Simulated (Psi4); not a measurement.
**CH3BO2Se (SMILES [C][Se].OBO): SSAPT0/heavy-aug-cc-pVDZ (density fitting with def2-universal-jkfit, density fitting for correlation, fragments set)**

Aim: the interaction energy of CH3BO2Se. 

The calculation is run with Psi4 1.11.

4 further runs of the same task are left out: 4 set aside as unsound or not needed. Runs told in other sessions of the task aren't counted.

## Step 1: Starting point

CH3BO2Se: 8 atoms, total charge 0, spin state singlet. As SMILES, `[C][Se].OBO`. The parts were moved apart from a relaxed complex, to 1.8 times its contact distance, each keeping its shape in the complex. This is one conformer, not always the lowest.

Bond lengths: C1–Se2 1.654 Å, O3–B4 1.347 Å, B4–O5 1.347 Å, O3–H6 0.955 Å, B4–H7 1.185 Å, O5–H8 0.955 Å. Angles: O3–B4–O5 115.2°, O3–B4–H7 122.4°, O5–B4–H7 122.4°, B4–O3–H6 117.6°, B4–O5–H8 117.6°.

## Step 2: The interaction energy at SSAPT0/heavy-aug-cc-pVDZ (density fitting with def2-universal-jkfit, density fitting for correlation, fragments set)

The input, calc.py:

```python
import psi4

psi4.set_memory('1600 MB')
psi4.set_num_threads(1)
psi4.set_output_file('psi4.out', False)

molecule = psi4.geometry("""
0 1
C      1.607630    -0.072060    -2.718690
Se     0.637300    -1.153010    -1.927720
--
0 1
O     -2.134390     0.770340     1.761660
B     -1.364590     0.800670     2.866440
O     -0.296790    -0.019550     2.844630
H     -2.896800     1.344950     1.736910
H     -1.610270     1.498850     3.791340
H      0.278570    -0.016370     3.607150
symmetry c1
no_reorient
no_com
""")

psi4.set_options({
    'basis': 'heavy-aug-cc-pVDZ',
    'reference': 'rhf',
    'scf_type': 'df',
    'freeze_core': 'true',
    'df_basis_scf': 'def2-universal-jkfit',
})

e = psi4.energy('ssapt0')
print(f'total energy {e:.8f} hartree = {e * 27.211386:.5f} eV')
```

On the command line:

```console
$ python calc.py
```

psi4.out:

```text
Psi4 1.11 release

   => Loading Basis Set <=

    Name: HEAVY-AUG-CC-PVDZ
    Role: ORBITAL
    Keyword: BASIS

   => Loading Basis Set <=

    Name: HEAVY-AUG-CC-PVDZ
    Role: ORBITAL
    Keyword: BASIS

  //>>>>>>>>>>>>>>>>>>>>>>>>>>>>>>>>>>>//
  //              Dimer HF             //
  //<<<<<<<<<<<<<<<<<<<<<<<<<<<<<<<<<<<//

   => Loading Basis Set <=

    Name: HEAVY-AUG-CC-PVDZ
    Role: ORBITAL
    Keyword: BASIS

         ---------------------------------------------------------
                                   SCF
                              RHF Reference
                        1 Threads,   1525 MiB Core
         ---------------------------------------------------------

  ==> Geometry <==

    Molecular point group: c1
    Full point group: C1

    Geometry (in Angstrom), charge = 0, multiplicity = 1:

       Center              X                  Y                   Z               Mass
    ------------   -----------------  -----------------  -----------------  -----------------
         C            1.607630000000    -0.072060000000    -2.718690000000    12.000000000000
         SE           0.637300000000    -1.153010000000    -1.927720000000    79.916521800000
         O           -2.134390000000     0.770340000000     1.761660000000    15.994914619570
[... 4 lines of this table left out ...]
         H            0.278570000000    -0.016370000000     3.607150000000     1.007825032230

  Running in c1 symmetry.

  Rotational constants: A =      0.18816  B =      0.01807  C =      0.01790 [cm^-1]
  Rotational constants: A =   5640.84553  B =    541.69893  C =    536.59381 [MHz]
  Nuclear repulsion =  227.830419608331511

  Charge       = 0
  Multiplicity = 1
  Electrons    = 64
  Nalpha       = 32
  Nbeta        = 32

  ==> Algorithm <==

  SCF Algorithm Type is DF.
  DIIS enabled.
  MOM disabled.
  Fractional occupation disabled.
  Guess Type is SAD.
  Energy threshold   = 1.00e-08
  Density threshold  = 1.00e-08
  Integral threshold = 1.00e-12

  ==> Primary Basis <==

  Basis Set: HEAVY-AUG-CC-PVDZ
    Blend: HEAVY-AUG-CC-PVDZ
    Number of shells: 59
    Number of basis functions: 143
    Number of Cartesian functions: 154
    Spherical Harmonics?: true
    Max angular momentum: 2

   => Loading Basis Set <=

    Name: DEF2-UNIVERSAL-JKFIT
    Role: JKFIT
    Keyword: DF_BASIS_SCF

  ==> Integral Setup <==

  DFHelper Memory: AOs need 0.096 GiB; user supplied 1.118 GiB.
  SCF_SUBTYPE=INCORE selected. In-core MEM_DF algorithm will be used.
  Using in-core AOs.

  ==> MemDFJK: Density-Fitted J/K Matrices <==

    J tasked:                   Yes
    K tasked:                   Yes
    wK tasked:                   No
    Memory [MiB]:              1144
    Algorithm:                 Core
    Schwarz Cutoff:           1E-12
    Mask sparsity (%):       7.5505
    Fitting Condition:        1E-10

   => Auxiliary Basis Set <=

  Basis Set: DEF2-UNIVERSAL-JKFIT
    Blend: DEF2-UNIVERSAL-JKFIT
    Number of shells: 178
    Number of basis functions: 624
    Number of Cartesian functions: 795
    Spherical Harmonics?: true
    Max angular momentum: 5

  Minimum eigenvalue in the overlap matrix is 7.5788226455E-04.
  Reciprocal condition number of the overlap matrix is 1.1667149023E-04.
    Using symmetric orthogonalization.

  ==> Pre-Iterations <==

  SCF Guess: Superposition of Atomic Densities via on-the-fly atomic UHF (no occupation information).

   -------------------------
    Irrep   Nso     Nmo
   -------------------------
     A        143     143
   -------------------------
    Total     143     143
   -------------------------

  ==> Iterations <==

                           Total Energy        Delta E     RMS |[F,P]|

   @DF-RHF iter SAD: -2609.50428974872193   -2.60950e+03   0.00000e+00
   @DF-RHF iter   1: -2613.49377892589246   -3.98949e+00   7.12618e-03 ADIIS/DIIS
   @DF-RHF iter   2: -2613.68985576733940   -1.96077e-01   4.46415e-03 ADIIS/DIIS
   @DF-RHF iter   3: -2613.86524631354541   -1.75391e-01   1.04838e-03 ADIIS/DIIS
   @DF-RHF iter   4: -2613.87872890713697   -1.34826e-02   2.07892e-04 ADIIS/DIIS
   @DF-RHF iter   5: -2613.87940349473820   -6.74588e-04   9.24041e-05 DIIS
   @DF-RHF iter   6: -2613.87954004733001   -1.36553e-04   2.51188e-05 DIIS
   @DF-RHF iter   7: -2613.87956334984301   -2.33025e-05   8.62284e-06 DIIS
   @DF-RHF iter   8: -2613.87956633422391   -2.98438e-06   1.69672e-06 DIIS
   @DF-RHF iter   9: -2613.87956643682310   -1.02599e-07   3.74094e-07 DIIS
   @DF-RHF iter  10: -2613.87956644218002   -5.35692e-09   1.15066e-07 DIIS
   @DF-RHF iter  11: -2613.87956644302358   -8.43556e-10   6.06249e-08 DIIS
   @DF-RHF iter  12: -2613.87956644337601   -3.52429e-10   3.01062e-08 DIIS
   @DF-RHF iter  13: -2613.87956644348424   -1.08230e-10   1.14472e-08 DIIS
   @DF-RHF iter  14: -2613.87956644348924   -5.00222e-12   4.69831e-09 DIIS
  Energy and wave function converged.

  ==> Post-Iterations <==

    Orbital Energies [Eh]
    ---------------------

    Doubly Occupied:

       1A   -460.911496     2A    -60.711032     3A    -54.312872
       4A    -54.312870     5A    -54.312290     6A    -20.577957
       7A    -20.577861     8A    -11.358979     9A     -8.955057
[... 7 lines of this table left out ...]
      31A     -0.418946    32A     -0.418424

    Virtual:

      33A      0.043047    34A      0.046667    35A      0.047442
      36A      0.048315    37A      0.053488    38A      0.062709
      39A      0.080951    40A      0.110396    41A      0.113074
[... 33 lines of this table left out ...]
     141A      3.794246   142A      4.231712   143A      4.258974

    Final Occupation by Irrep:
[... 5 lines left out ...]
  @DF-RHF Final Energy: -2613.87956644348924
[... 3 lines left out ...]
    Nuclear Repulsion Energy =            227.8304196083315105
    One-Electron Energy =               -4089.1489057835665335
    Two-Electron Energy =                1247.4389197317459548
    Total Energy =                      -2613.8795664434892387
[... 14 lines left out ...]
 Dipole X            :         -2.1891580            1.5365174           -0.6526406
 Dipole Y            :         50.7315482          -50.6401248            0.0914233
 Dipole Z            :         41.8422170          -40.6984646            1.1437523
[... 39 lines left out ...]
                           Total Energy        Delta E     RMS |[F,P]|
[... 1 line left out ...]
   @DF-RHF iter SAD: -2434.22801353383284   -2.43423e+03   0.00000e+00
   @DF-RHF iter   1: -2437.34690140670727   -3.11889e+00   5.80611e-03 ADIIS/DIIS
   @DF-RHF iter   2: -2437.46115307808032   -1.14252e-01   3.51528e-03 ADIIS/DIIS
   @DF-RHF iter   3: -2437.57889941701114   -1.17746e-01   1.01262e-03 ADIIS/DIIS
   @DF-RHF iter   4: -2437.59188809963007   -1.29887e-02   8.86003e-05 DIIS
   @DF-RHF iter   5: -2437.59216193889324   -2.73839e-04   4.40355e-05 DIIS
   @DF-RHF iter   6: -2437.59222811528116   -6.61764e-05   1.41963e-05 DIIS
   @DF-RHF iter   7: -2437.59223702955251   -8.91427e-06   1.75656e-06 DIIS
   @DF-RHF iter   8: -2437.59223713088568   -1.01333e-07   3.38753e-07 DIIS
   @DF-RHF iter   9: -2437.59223713435495   -3.46927e-09   4.31456e-08 DIIS
   @DF-RHF iter  10: -2437.59223713441907   -6.41194e-11   4.22176e-09 DIIS
  Energy and wave function converged.
[... 3 lines left out ...]
    Final Occupation by Irrep:
[... 5 lines left out ...]
  @DF-RHF Final Energy: -2437.59223713441907
[... 3 lines left out ...]
    Nuclear Repulsion Energy =             65.2683868741816298
    One-Electron Energy =               -3522.8014682117614029
    Two-Electron Energy =                1019.9408442031609638
    Total Energy =                      -2437.5922371344190651
[... 14 lines left out ...]
 Dipole X            :        -59.5978183           59.1748461           -0.4229722
 Dipole Y            :         74.4262517          -74.8987281           -0.4724763
 Dipole Z            :        155.0266126         -154.6828139            0.3437987
[... 39 lines left out ...]
                           Total Energy        Delta E     RMS |[F,P]|
[... 1 line left out ...]
   @DF-RHF iter SAD:  -175.27515355361643   -1.75275e+02   0.00000e+00
   @DF-RHF iter   1:  -176.14806437194343   -8.72911e-01   4.10581e-03 ADIIS/DIIS
   @DF-RHF iter   2:  -176.23700677996140   -8.89424e-02   2.59397e-03 ADIIS/DIIS
   @DF-RHF iter   3:  -176.28563338382571   -4.86266e-02   2.21533e-04 ADIIS/DIIS
   @DF-RHF iter   4:  -176.28633735037272   -7.03967e-04   4.74333e-05 DIIS
   @DF-RHF iter   5:  -176.28637611630273   -3.87659e-05   1.25169e-05 DIIS
   @DF-RHF iter   6:  -176.28638005959832   -3.94330e-06   2.62445e-06 DIIS
   @DF-RHF iter   7:  -176.28638026894987   -2.09352e-07   7.21348e-07 DIIS
   @DF-RHF iter   8:  -176.28638028337190   -1.44220e-08   1.35656e-07 DIIS
   @DF-RHF iter   9:  -176.28638028387823   -5.06333e-10   2.44527e-08 DIIS
   @DF-RHF iter  10:  -176.28638028389355   -1.53193e-11   5.99430e-09 DIIS
  Energy and wave function converged.
[... 1 line left out ...]
  ==> Post-Iterations <==

    Orbital Energies [Eh]
    ---------------------

    Doubly Occupied:

       1A    -20.574287     2A    -20.574166     3A     -7.648465
       4A     -1.390218     5A     -1.352655     6A     -0.805913
       7A     -0.688381     8A     -0.664203     9A     -0.582002
      10A     -0.572493    11A     -0.498856    12A     -0.484109

    Virtual:

      13A      0.046039    14A      0.049003    15A      0.050218
      16A      0.055928    17A      0.070961    18A      0.081256
      19A      0.092778    20A      0.113195    21A      0.130820
[... 40 lines of this table left out ...]
     142A    126.877235   143A    659.005697

    Final Occupation by Irrep:
              A
    DOCC [    12 ]
    NA   [    12 ]
    NB   [    12 ]

  @DF-RHF Final Energy:  -176.28638028389355

   => Energetics <=

    Nuclear Repulsion Energy =             67.1789657660079484
    One-Electron Energy =                -375.2591991520216652
    Two-Electron Energy =                 131.7938531021201811
    Total Energy =                       -176.2863802838935499

Computation Completed

Properties will be evaluated at   0.000000,   0.000000,   0.000000 [a0]

Properties computed using the SCF density matrix

 Multipole Moments:

 ------------------------------------------------------------------------------------
     Multipole            Electronic (a.u.)      Nuclear  (a.u.)        Total (a.u.)
 ------------------------------------------------------------------------------------

 L = 1.  Multiply by 2.5417464519 to convert [e a0] to [Debye]
 Dipole X            :         57.4525163          -57.6383287           -0.1858124
 Dipole Y            :        -23.6963980           24.2586032            0.5622053
 Dipole Z            :       -113.2587018          113.9843493            0.7256475
 Magnitude           :                                                    0.9365710

 ------------------------------------------------------------------------------------

	total time  =          2 seconds =       0.03 minutes
  Constructing Basis Sets for SAPT...

   => Loading Basis Set <=

    Name: (HEAVY-AUG-CC-PVDZ AUX)
    Role: RIFIT
    Keyword: DF_BASIS_SAPT

   => Loading Basis Set <=

    Name: (HEAVY-AUG-CC-PVDZ AUX)
    Role: JKFIT
    Keyword: DF_BASIS_ELST

  //>>>>>>>>>>>>>>>>>>>>>>>>>>>>>>>>>>>//
  //               SSAPT0              //
  //<<<<<<<<<<<<<<<<<<<<<<<<<<<<<<<<<<<//

        SAPT0
     6 June 2009

      Orbital Information
  --------------------------
    NSO        =       143
    NMO        =       143
    NRI        =       460
    NRI (Elst) =       607
    NOCC A     =        20
    NOCC B     =        12
    FOCC A     =        10
    FOCC B     =         3
    NVIR A     =       123
    NVIR B     =       131

    Elst10,r            =    -0.000873916044 [Eh]
    Exch10              =     0.000030055802 [Eh]
    Exch10 (S^2)        =     0.000030054411 [Eh]

    Maxiter = 50
    CPHF R converge = 1.000000E-08

    Iter     Energy [mEh]          dE [mEh]         Residual      Time [s]
       1      -0.10269146       0.102691458     3.942583e-03             0
       2      -0.08896691      -0.013724549     8.693404e-04             0
       3      -0.09768644       0.008719536     4.066383e-04             0
[... 9 lines of this table left out ...]
      13      -0.09992412      -0.000000005     3.329740e-09             0

    CHF Iterations converged

    Maxiter = 50
    CPHF R converge = 1.000000E-08

    Iter     Energy [mEh]          dE [mEh]         Residual      Time [s]
       1      -0.00750453       0.007504528     6.016575e-04             0
       2      -0.00782500       0.000320469     2.322485e-04             0
       3      -0.00835200       0.000527003     6.241196e-05             0
[... 6 lines of this table left out ...]
      10      -0.00836954       0.000000006     2.235204e-09             0

    CHF Iterations converged

    Ind20,r (A<-B)      =    -0.000099924123 [Eh]
    Ind20,r (B<-A)      =    -0.000008369544 [Eh]
    Ind20,r             =    -0.000108293667 [Eh]
    Exch-Ind20,r (A<-B) =     0.000003825040 [Eh]
    Exch-Ind20,r (B<-A) =     0.000002496960 [Eh]
    Exch-Ind20,r        =     0.000006321999 [Eh]
    Disp20              =    -0.000376378759 [Eh]
    Disp20 (SS)         =    -0.000188189380 [Eh]
    Disp20 (OS)         =    -0.000188189380 [Eh]
    Exch-Disp20         =     0.000004228364 [Eh]
    Exch-Disp20 (SS)    =     0.000002786937 [Eh]
    Exch-Disp20 (OS)    =     0.000001441427 [Eh]

    SAPT Results
  --------------------------------------------------------------------------------------------------------
    Electrostatics                 -0.87391604 [mEh]      -0.54839060 [kcal/mol]      -2.29446626 [kJ/mol]
      Elst10,r                     -0.87391604 [mEh]      -0.54839060 [kcal/mol]      -2.29446626 [kJ/mol]

    Exchange                        0.03005580 [mEh]       0.01886030 [kcal/mol]       0.07891150 [kJ/mol]
      Exch10                        0.03005580 [mEh]       0.01886030 [kcal/mol]       0.07891150 [kJ/mol]
      Exch10(S^2)                   0.03005441 [mEh]       0.01885943 [kcal/mol]       0.07890784 [kJ/mol]

    Induction                      -0.10516493 [mEh]      -0.06599199 [kcal/mol]      -0.27611050 [kJ/mol]
      Ind20,r                      -0.10829367 [mEh]      -0.06795530 [kcal/mol]      -0.28432498 [kJ/mol]
      Exch-Ind20,r                  0.00632200 [mEh]       0.00396711 [kcal/mol]       0.01659841 [kJ/mol]
      delta HF,r (2)               -0.00319327 [mEh]      -0.00200381 [kcal/mol]      -0.00838392 [kJ/mol]

    Dispersion                     -0.37215040 [mEh]      -0.23352790 [kcal/mol]      -0.97708073 [kJ/mol]
      Disp20                       -0.37637876 [mEh]      -0.23618124 [kcal/mol]      -0.98818230 [kJ/mol]
      Exch-Disp20                   0.00422836 [mEh]       0.00265334 [kcal/mol]       0.01110157 [kJ/mol]
      Disp20 (SS)                  -0.18818938 [mEh]      -0.11809062 [kcal/mol]      -0.49409115 [kJ/mol]
      Disp20 (OS)                  -0.18818938 [mEh]      -0.11809062 [kcal/mol]      -0.49409115 [kJ/mol]
      Exch-Disp20 (SS)              0.00278694 [mEh]       0.00174883 [kcal/mol]       0.00731710 [kJ/mol]
      Exch-Disp20 (OS)              0.00144143 [mEh]       0.00090451 [kcal/mol]       0.00378447 [kJ/mol]

  Total HF                         -0.94902518 [mEh]      -0.59552229 [kcal/mol]      -2.49166526 [kJ/mol]
  Total SAPT0                      -1.32117557 [mEh]      -0.82905019 [kcal/mol]      -3.46874599 [kJ/mol]

  Special recipe for scaled SAPT0 (see Manual):
    Electrostatics sSAPT0          -0.87391604 [mEh]      -0.54839060 [kcal/mol]      -2.29446626 [kJ/mol]
    Exchange sSAPT0                 0.03005580 [mEh]       0.01886030 [kcal/mol]       0.07891150 [kJ/mol]
    Induction sSAPT0               -0.10516406 [mEh]      -0.06599144 [kcal/mol]      -0.27610819 [kJ/mol]
    Dispersion sSAPT0              -0.37214981 [mEh]      -0.23352753 [kcal/mol]      -0.97707919 [kJ/mol]
  Total sSAPT0                     -1.32117411 [mEh]      -0.82904927 [kcal/mol]      -3.46874214 [kJ/mol]
  --------------------------------------------------------------------------------------------------------

	total time  =          4 seconds =       0.07 minutes

Warning! ssapt0 does not have an associated derived wavefunction. The returned wavefunction is the dimer SCF wavefunction.

[set-up sections that repeat, and orbital energies of the middle runs, are left out above]
```

On the terminal:

```text
total energy -0.00132117 hartree = -0.03595 eV
```

Run time: 13 s. Hardware: 1 thread of INTEL XEON PLATINUM 8581C at 2.10GHz (Emerald Rapids), shared host; peak memory 0.41 GiB.

## Step 3: Summary of results

Level: SSAPT0/heavy-aug-cc-pVDZ (density fitting with def2-universal-jkfit, density fitting for correlation, fragments set).

| quantity | value |
| --- | --- |
| interaction energy | -3.47 kJ/mol |
